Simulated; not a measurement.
# ZrSnTe4: one candidate of a structure search

The task: take a trial cell of ZrSnTe4 to zero force and stress.

Program: an electronic-structure code. Level of theory: DFT PBE, scalar-relativistic, plane waves, PAW. These are calculated values, not measurements.

## Step 1: The structure to begin with

Symmetry: F-43m, No. 216, cubic system. Conventional cell: a = 8.991 Å, b = 8.991 Å, c = 8.991 Å, α = 90.00°, β = 90.00°, γ = 90.00°. Around Zr (site symmetry -43m) lie 12 Te at 3.73 Å and 4 Sn at 3.89 Å. Sn (site symmetry -43m) is surrounded by 12 Te at 3.72 Å and 4 Zr at 3.89 Å. Te (site symmetry 3m) is surrounded by 6 Te at 3.12 to 3.23 Å and 3 Sn at 3.72 Å and 3 Zr at 3.73 Å.

As a file:

```
Zr Sn Te
1.0
     0.00000    4.49573    4.49573
     4.49573    0.00000    4.49573
     4.49573    4.49573    0.00000
Zr Sn Te
1 1 4
Direct
  0.00000 0.00000 0.00000
  0.75000 0.75000 0.75000
  0.86861 0.37713 0.37713
  0.37713 0.37713 0.37713
  0.37713 0.86861 0.37713
  0.37713 0.37713 0.86861
```

The cell is invented: species swapped into a database cell of NdMgCu4 (F-43m, No. 216), with Zr on the Nd sites, Sn on the Mg sites and Te on the Cu sites. Lengths come from tabulated atomic sizes and are only a guess.

## Step 2: A first look at the guess

Input file input.yaml:

```yaml
crystal:
  lattice:
    - [0.0, 4.49572963, 4.49572963]
    - [4.49572963, 0.0, 4.49572963]
    - [4.49572963, 4.49572963, 0.0]
  atoms:
    - { symbol: Zr, position: [0.0, 0.0, 0.0] }
    - { symbol: Sn, position: [0.75, 0.75, 0.75] }
    - { symbol: Te, position: [0.86860982, 0.37713006, 0.37713006] }
    - { symbol: Te, position: [0.37713006, 0.37713006, 0.37713006] }
    - { symbol: Te, position: [0.37713006, 0.86860982, 0.37713006] }
    - { symbol: Te, position: [0.37713006, 0.37713006, 0.86860982] }
basis:
  ecutwfc: 420
kpoints:
  mp_grid: { grid: [4, 4, 4] }
hamiltonian:
  xc: pbe
scf:
  occupations: { method: gaussian, width: 0.1 }
  lower_state_search: "off"
output:
  forces: true
  stress: true
  eigenvalues: true
```

Command:

```sh
dft run input.yaml --threads 1 --pin off --max-ram 2560MiB --backend cpu --events-out ev --progress --plain --runs-dir out
```

The log of the run (excerpt; [...] marks lines left out):

```text
Warning: RAYON_NUM_THREADS=1 ignored (pool sized by the plan → 1); use --threads N
[...]
Pseudopotentials: kind: paw
Pseudopotential: Zr, paw, valence charge 12, recommended cutoff 420 eV (normal), Zr.paw
Pseudopotential: Sn, paw, valence charge 14, recommended cutoff 420 eV (normal), Sn.paw
Pseudopotential: Te, paw, valence charge 16, recommended cutoff 420 eV (normal), Te.paw
Functional definition: PBE
[...]
Crystal: 6 atoms, lattice volume = 181.732 Å³
Basis set: ecut = 420 eV, 3527 PW (Γ), exchange–correlation on 90×90×90 points (8 copies of the dense FFT grid, shifted against one another)
Bands: 54, of which v1, the nominal top of the filled ones, is band 45 counted from 1 (44 counted from 0)
Symmetry: 24 space group operations
Space group: F-43m (ITA 216), of the structure as read, at distance tolerance 5.7e-5 Å
k-points: 8 of 64 (time reversal used)
[...]
SCF iter   1: F=—  HF=-38124.286770 eV  |F-HF|=—  |Δ(HF+E_count)|=         —  Δρ=2.83e-3  dr2=2.00e-2  ethr=1.77e-3  ⟨swp⟩=7.5  Hψ=1766  notcnv=0
[...]
SCF iter   7: F=-38124.287470 eV  HF=-38124.287470 eV  |F-HF|=1.43e-8  |Δ(HF+E_count)|=   2.36e-8  Δρ=1.93e-6  dr2=2.06e-8  ethr=1.11e-10  ⟨swp⟩=9.4  Hψ=1905  notcnv=0
[...]
SCF converged after 7 iterations
Free energy (F): -38124.287470 eV
[...]
E sigma→0 (E₀):  -38124.263621 eV
Entropy (-TS):   -0.047698 eV (-7.950 meV/atom)
Fermi energy:    10.630093 eV
[...]
--- Forces (eV/Å), atoms counted from 1 ---
  atom   1  Zr    -0.00000000     0.00000000     0.00000000
  atom   2  Sn    -0.00000000     0.00000000     0.00000000
  atom   3  Te    -0.37161573     0.37161573     0.37161573
  atom   4  Te    -0.37161573    -0.37161573    -0.37161573
  atom   5  Te     0.37161573    -0.37161573     0.37161573
  atom   6  Te     0.37161573     0.37161573    -0.37161573
[...]
--- Stress (GPa, compression-positive) ---
       -1.468505       0.000000       0.000000
        0.000000      -1.468505      -0.000000
        0.000000      -0.000000      -1.468505
  P = ⅓ Tr σ = -1.4685 GPa (-14.685 kbar)
--- Band table (eV; the first three rows and the last of 8) ---
[...]
```

Run time: 13 s. Hardware: 1 thread of Intel Xeon at 2.50GHz (Skylake/Cascade Lake), shared host; peak memory 0.45 GiB.

From the probe: pressure -1.5 GPa, largest force 0.64 eV/Å, gap on this mesh none (metal). The coarse relaxation is skipped.

## Step 3: Spin check on a coarse mesh

Changes to input.yaml since step 2:

```diff
@@ -6,3 +6,3 @@
   atoms:
-    - { symbol: Zr, position: [0.0, 0.0, 0.0] }
+    - { symbol: Zr, position: [0.0, 0.0, 0.0], spin: 1.0 }
     - { symbol: Sn, position: [0.75, 0.75, 0.75] }
@@ -25 +25,4 @@
   eigenvalues: true
+  populations: true
+magnetization:
+  spin_polarized: true
```

Command:

```sh
dft run input.yaml --threads 1 --pin off --max-ram 2560MiB --backend cpu --events-out ev --progress --plain --runs-dir out
```

The log of the run (excerpt; [...] marks lines left out):

```text
[...]
SCF converged after 18 iterations
Magnetization: 0.2199 μB (45.1100 up, 44.8900 down)
Absolute magnetization: 0.2831 μB (∫|ρ↑−ρ↓|, with the PAW one-centre terms)
Spin contamination: 0.0087 ħ² per cell (⟨S²⟩ above its minimum at these occupations)
Per-site moments (μB) at R_I (Å): [(0.17967721424396352, 1.5401016026328591), (0.0001552584418177645, 1.535337699208819), (-0.0008679348525547004, 1.2889758287937794), (-0.000867934852555105, 1.2889758287937794), (-0.0008679348525547934, 1.2889758287937794), (-0.0008679348525546742, [...]
Free energy (F): -38124.287578 eV
[...]
E sigma→0 (E₀):  -38124.264168 eV
Entropy (-TS):   -0.046821 eV (-7.803 meV/atom)
Fermi energy:    10.626319 eV
[...]
--- Forces (eV/Å), atoms counted from 1 ---
  atom   1  Zr    -0.00000000     0.00000000    -0.00000000
  atom   2  Sn    -0.00000000     0.00000000    -0.00000000
  atom   3  Te    -0.37328194     0.37328194     0.37328194
  atom   4  Te    -0.37328194    -0.37328194    -0.37328194
  atom   5  Te     0.37328194    -0.37328194     0.37328194
  atom   6  Te     0.37328194     0.37328194    -0.37328194
[...]
--- Stress (GPa, compression-positive) ---
       -1.463518       0.000000       0.000000
       -0.000000      -1.463518      -0.000000
        0.000000      -0.000000      -1.463518
  P = ⅓ Tr σ = -1.4635 GPa (-14.635 kbar)
--- Band table (eV; the first three rows and the last of 16) ---
[...]
--- Löwdin populations: 6 sites ---
  site symbol       q [e]    m [muB]
     0     Zr     11.5502     0.2212
     1     Sn     14.2006    -0.0009
     2     Te     15.9505    -0.0020
     3     Te     15.9505    -0.0020
     4     Te     15.9505    -0.0020
     5     Te     15.9505    -0.0020
  spilling = 0.004971 (of n_electrons = 90.000000)
```

Wall time 52 s (1 thread of Intel Xeon at 2.50GHz (Skylake/Cascade Lake), shared host); peak memory 0.53 GiB.

Site by site:

```tsv
atom	moment in the atom's sphere (μB)	Löwdin electrons
Zr1	0.18	11.55
Sn2	0.00	14.20
Te3	0.00	15.95
Te4	0.00	15.95
Te5	0.00	15.95
Te6	0.00	15.95
```

The Löwdin counts miss 0.45 of the 90 electrons, which the atomic orbitals do not span, so they are no charges.

The same cell is solved with trial moments on Zr. The largest site moment that stays is 0.18 μB and the cell's total 0.22 μB. The workflow keeps spin only above 0.25 μB on a site, so the next run goes without spin.

(Continued in part 2 of 2.)
